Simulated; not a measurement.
# LaP: a single-point run

Wanted: a converged single-point run for LaP, and a check of what comes out. The structure is shown as the input types it.

Method: density functional or hybrid calculation with the settings of its input, plane waves (as first typed).

## Step 1: The system as given

Symmetry: Fm-3m, No. 225, cubic system. Conventional cell: a = 6.075 Å, b = 6.075 Å, c = 6.075 Å, α = 90.00°, β = 90.00°, γ = 90.00°. La (site symmetry m-3m) has 6 P at 3.04 Å in its first shell of neighbours. Around P (site symmetry m-3m) lie 6 La at 3.04 Å.

As a file:

```xyz
2
Lattice="0.0000 3.0374 3.0374 3.0374 0.0000 3.0374 3.0374 3.0374 0.0000" Properties=species:S:1:pos:R:3 pbc="T T T"
La    0.0000    0.0000    0.0000
P     3.0374    3.0374    3.0374
```

## Step 2: The run

input.yaml reads:

```yaml
crystal:
  lattice:
    - [0.0, 3.0374441023, 3.0374441023]
    - [3.0374441023, 0.0, 3.0374441023]
    - [3.0374441023, 3.0374441023, 0.0]
  atoms:
    - { symbol: La, position: [0.0, 0.0, 0.0] }
    - { symbol: P, position: [0.5, 0.5, 0.5] }
kpoints:
  mp_grid: { grid: [6, 6, 6] }
hamiltonian:
  xc: r2scan
scf:
  occupations: { method: fermi_dirac, width: 0.02 }
  n_extra_bands: 4
  max_iter: 70
output:
  forces: true
  stress: true
  eigenvalues: true
basis:
  ecutwfc: 120
```

Run with:

```
$ dft run input.yaml --threads 4 --pin off --max-ram 3686MiB --backend cpu --events-out ev --progress --plain --runs-dir out
```

What it wrote:

```text
Warning: basis.ecutwfc = 120 eV is below the records' recommended 500 eV, and the density's cutoff is lower with it unless basis.ecutrho_ratio is high enough to keep the records' density cutoff: compare with a run at a higher cutoff
Warning: RAYON_NUM_THREADS=4 ignored (pool sized by the plan → 4); use --threads N
scf.n_extra_bands = 4 over 8 filled bands (N_el = 16.0): the run solves 12 bands
Engine: dft, aarch64-unknown-linux-gnu
Pseudopotentials: kind: paw
Pseudopotential: La, paw, valence charge 11, recommended cutoff 500 eV (meta_gga), La.paw
Pseudopotential: P, paw, valence charge 5, recommended cutoff 500 eV (meta_gga), P.paw
Functional definition: r2SCAN
  parameter k0 = 0.174
  parameter k1 = 0.065
  parameter a1 = 4.9479
  exchange = r2scan_x(k0 = k0, k1 = k1, a1 = a1)
  correlation = r2scan_c
Crystal: 2 atoms, lattice volume = 56.047 Å³
Basis set: ecut = 120 eV, 169 PW (Γ), exchange–correlation on 64×64×64 points (64 copies of the dense FFT grid, shifted against one another)
Bands: 12, of which v1, the nominal top of the filled ones, is band 8 counted from 1 (7 counted from 0)
Symmetry: 48 space group operations
Space group: Fm-3m (ITA 225), of the structure as read, at distance tolerance 3.8e-5 Å
k-points: 16 of 216
Non-local potential: La, projectors of the file, l = 0: 3, l = 1: 2, l = 2: 2, l = 3: 3
Non-local potential: P, projectors of the file, l = 0: 2, l = 1: 2, l = 2: 2
PAW form: soft (Blöchl's): semilocal exchange-correlation on the pseudo side does not see the compensation charge
PAW frozen core: La, regenerated for the run's functional (the file was generated under x = pbe(κ = 0.804, μ = 0.2195149727645171), c = pbe(β = 0.06672455060314922))
PAW frozen core: P, regenerated for the run's functional (the file was generated under x = pbe(κ = 0.804, μ = 0.2195149727645171), c = pbe(β = 0.06672455060314922))
PAW one-centre angular grid: La, 974 points (default); XC on 160 Gauss nodes
PAW one-centre angular grid: P, 302 points (default); XC on 160 Gauss nodes
Initial density: superposition of atomic densities (neutral atoms: chi_scale 0, normalization atom), corrected by the library's trained network
Initial wavefunctions: pseudopotential atomic-orbital guess
Functional: x = r2scan, c = r2scan; τ floored in thin density (d = 2e-4 eV/Å³)
SCF iter   1: F=—  HF=-7020.497513 eV  |F-HF|=—  |Δ(HF+E_count)|=         —  Δρ=3.38e-2  dr2=2.76e-1  dr2_τ=7.64e-2  ethr=1.77e-3  ⟨swp⟩=6.2  Hψ=1105  notcnv=0
preconditioner: auto → none  [insulator: Δε(μ)=0.197 eV  Ē_g=12.914 eV  σ=0.020 eV  W_gap=0.99  n_scr=14 (ndim 8)  ℏωp=18.6 eV  f_vac=0.000  D(μ)=0.02/eV (n_scr^D=0)  ε∞_Penn≈3.1]
SCF iter   2: F=—  HF=-7020.636066 eV  |F-HF|=—  |Δ(HF+E_count)|=   1.39e-1  Δρ=1.61e-2  dr2=4.72e-2  dr2_τ=7.58e-3  ethr=1.73e-3  ⟨swp⟩=2.9  Hψ=475  notcnv=0
SCF iter   3: F=—  HF=-7020.679840 eV  |F-HF|=—  |Δ(HF+E_count)|=   4.38e-2  Δρ=2.99e-3  dr2=5.39e-3  dr2_τ=4.60e-4  ethr=2.95e-4  ⟨swp⟩=2.0  Hψ=306  notcnv=0
SCF iter   4: F=—  HF=-7020.679974 eV  |F-HF|=—  |Δ(HF+E_count)|=   1.35e-4  Δρ=7.55e-4  dr2=3.60e-4  dr2_τ=2.47e-5  ethr=3.37e-5  ⟨swp⟩=2.0  Hψ=320  notcnv=0
SCF iter   5: F=—  HF=-7020.679980 eV  |F-HF|=—  |Δ(HF+E_count)|=   5.94e-6  Δρ=1.45e-4  dr2=6.10e-6  dr2_τ=5.90e-7  ethr=2.25e-6  ⟨swp⟩=2.0  Hψ=252  notcnv=0
SCF iter   6: F=—  HF=-7020.679987 eV  |F-HF|=—  |Δ(HF+E_count)|=   6.27e-6  Δρ=2.26e-5  dr2=1.47e-7  dr2_τ=1.16e-8  ethr=3.82e-8  ⟨swp⟩=2.6  Hψ=318  notcnv=0
SCF iter   7: F=-7020.679987 eV  HF=-7020.679987 eV  |F-HF|=4.55e-9  |Δ(HF+E_count)|=   1.07e-7  Δρ=2.63e-6  dr2=7.57e-9  dr2_τ=9.97e-11  ethr=6.25e-10  ⟨swp⟩=3.4  Hψ=522  notcnv=0
SCF 1 converged in 7 iterations: F = -7020.679987 eV  dr2 = 7.57e-9
SCF converged after 7 iterations
Free energy (F): -7020.679987 eV
Harris-Foulkes:  -7020.679987 eV  (|F-HF|=4.55e-9)
Internal energy: -7020.679935 eV  (E = F + TS)
E sigma→0 (E₀):  -7020.679961 eV
Entropy (-TS):   -0.000052 eV (-0.026 meV/atom)
Fermi energy:    9.043748 eV
--- Per-component energies (eV) ---
  E_band       = -47.211149
  E_kinetic    = 253.358284
  E_local      = -384.382717  (includes V_loc(G=0)·N_el)
  E_nonlocal   = 132.994247
  E_hartree    = 118.603506
  E_xc         = -189.740342
  E_vxc        = -222.871647  (∫ρ·V_xc dr)
  E_paw        = -6016.076890  (= ΣΔE_a)
  E_vpaw       = -73.697530  (= ΣTr[D̂ρ^β])
  E_aug_tail   = 0.000320  (compensation charges beyond the density's cutoff)
  E_vtau       = 10.180924  (kinetic-family band-sum trace: ∫τ·v_τ [+ j·A + Jᵃ·Aᵃ] dr)
  E_ewald      = -935.414013
  E_core_change = -0.022330  (= ΣΔE_core)
  E_smearing   = -0.000052  (= −TS)
  E_closure    = -0.000000  (closes the sum)
  Σ components = -7020.679987   (vs F -7020.679987, Δ=0.00e0)
--- Forces (eV/Å), atoms counted from 1 ---
  atom   1  La    -0.00000000     0.00000000     0.00000000
  atom   2  P      0.00000000    -0.00000000    -0.00000000
  max |Σ_I F_I| component: 3.62e-31 eV/Å
--- Stress (GPa, compression-positive) ---
        1.015845      -0.000000      -0.000000
        0.000000       1.015845      -0.000000
        0.000000      -0.000000       1.015845
  P = ⅓ Tr σ = 1.0158 GPa (10.158 kbar)
--- Band table (eV; the first three rows and the last of 16) ---
  k-point 0: bands = ["-23.6325", "-7.5197", "-7.5197", "-7.5197", "0.1142", "9.1402", "9.1402", "9.1402", "10.7552", "10.7552", "10.7552", "11.5647"]
  k-point 1: bands = ["-23.6330", "-7.6791", "-7.5306", "-7.5306", "0.4782", "7.9621", "8.2377", "8.2377", "11.2384", "11.2384", "11.2882", "12.9551"]
  k-point 2: bands = ["-23.5260", "-7.9715", "-7.5517", "-7.5517", "1.2909", "6.4103", "7.2807", "7.2807", "12.1584", "12.4689", "12.4689", "15.5259"]
  k-point 15: bands = ["-23.5026", "-7.8980", "-7.7630", "-7.7226", "0.8419", "7.3934", "7.5990", "7.8291", "10.7669", "13.2178", "13.9660", "14.5021"]
```

Run time: 0.76 s. Hardware: 4 threads of Arm Neoverse N1, shared host; peak memory 0.28 GiB.

## Step 3: Can this be trusted?

This run ends as converged, with warnings (cutoff below recommended). Its log warns: «basis.ecutwfc = 120 eV is below the records' recommended 500 eV ...»

Look at the input: basis.ecutwfc is 120. With so few plane waves the basis is incomplete by a wide margin. The potentials' recommended cutoff is 500 eV.

Run again and compare: delete basis.ecutwfc (the default then holds).

## Step 4: Second run, to compare

Besides the cure, the input differs in scf.max_iter.

input.yaml, as its differences from that of step 2:

```diff
@@ -15,3 +15,2 @@
   n_extra_bands: 4
-  max_iter: 70
 output:
@@ -20,3 +19 @@
   eigenvalues: true
-basis:
-  ecutwfc: 120
```

Run with:

```
$ dft run input.yaml --threads 4 --pin off --max-ram 3686MiB --backend cpu --events-out ev --progress --plain --runs-dir out
```

The main lines of its log:

```text
[...]
Basis set: ecut = 500 eV, 1411 PW (Γ), exchange–correlation on 128×128×128 points (64 copies of the dense FFT grid, shifted against one another)
[...]
k-points: 16 of 216
[...]
SCF iter   1: F=—  HF=-7027.452883 eV  |F-HF|=—  |Δ(HF+E_count)|=         —  Δρ=7.86e-3  dr2=6.66e-2  dr2_τ=7.64e-3  ethr=1.77e-3  ⟨swp⟩=5.4  Hψ=1072  notcnv=0
preconditioner: auto → none  [insulator: Δε(μ)=0.127 eV  Ē_g=11.863 eV  σ=0.020 eV  W_gap=0.92  n_scr=14 (ndim 8)  ℏωp=18.6 eV  f_vac=0.000  D(μ)=0.11/eV (n_scr^D=0)  ε∞_Penn≈3.4]
SCF iter   2: F=—  HF=-7027.481690 eV  |F-HF|=—  |Δ(HF+E_count)|=   2.88e-2  Δρ=3.07e-3  dr2=7.03e-3  dr2_τ=1.14e-3  ethr=4.17e-4  ⟨swp⟩=3.3  Hψ=565  notcnv=0
[...]
SCF iter   5: F=—  HF=-7027.480618 eV  |F-HF|=—  |Δ(HF+E_count)|=   1.51e-5  Δρ=5.39e-5  dr2=2.48e-6  dr2_τ=6.03e-8  ethr=4.55e-7  ⟨swp⟩=2.6  Hψ=338  notcnv=0
SCF iter   6: F=-7027.480617 eV  HF=-7027.480617 eV  |F-HF|=2.07e-9  |Δ(HF+E_count)|=   4.98e-7  Δρ=6.79e-6  dr2=3.38e-8  dr2_τ=1.98e-9  ethr=6.25e-10  ⟨swp⟩=5.8  Hψ=1251  notcnv=0
[...]
SCF converged after 6 iterations
Free energy (F): -7027.480617 eV
[...]
E sigma→0 (E₀):  -7027.480481 eV
[...]
Fermi energy:    8.788589 eV
[...]
  P = ⅓ Tr σ = -0.0111 GPa (-0.111 kbar)
[...]
```

It took 1.6 s on 4 threads of Arm Neoverse N1, shared host; peak memory 0.46 GiB.

```csv
run,ending,energy change,pressure (GPa),gap (eV),force (eV/Å),cycles,time
first try,converged,+3.40 eV/atom,1.0,0.00,0.00,7,0.76 s
second try,converged,0,0.0,0.11,0.00,6,1.6 s
```

## Step 5: Results

| quantity | value |
| --- | --- |
| first try | converged, 7 SCF cycles |
| fault in the input | cutoff far too low |
| second try | converged, 6 SCF cycles |
| energy (zero set by the potentials) | -7027.4806 eV |
| pressure | -0.01 GPa |
| gap on the mesh | 0.11 eV |
| largest force | 0.000 eV/Å |

What this shows: Both runs converge, but the first lies +3.40 eV/atom from the second; in the second, the pressure goes from 1.0 to 0.0 GPa, the mesh shows a spacing of 0.11 eV at the Fermi level, which on a coarse mesh need not be a gap. The second, on usual settings, is the one to trust of the two, though its own convergence isn't tested here. The gap of the reference lacks spin-orbit coupling, though the cell holds La.
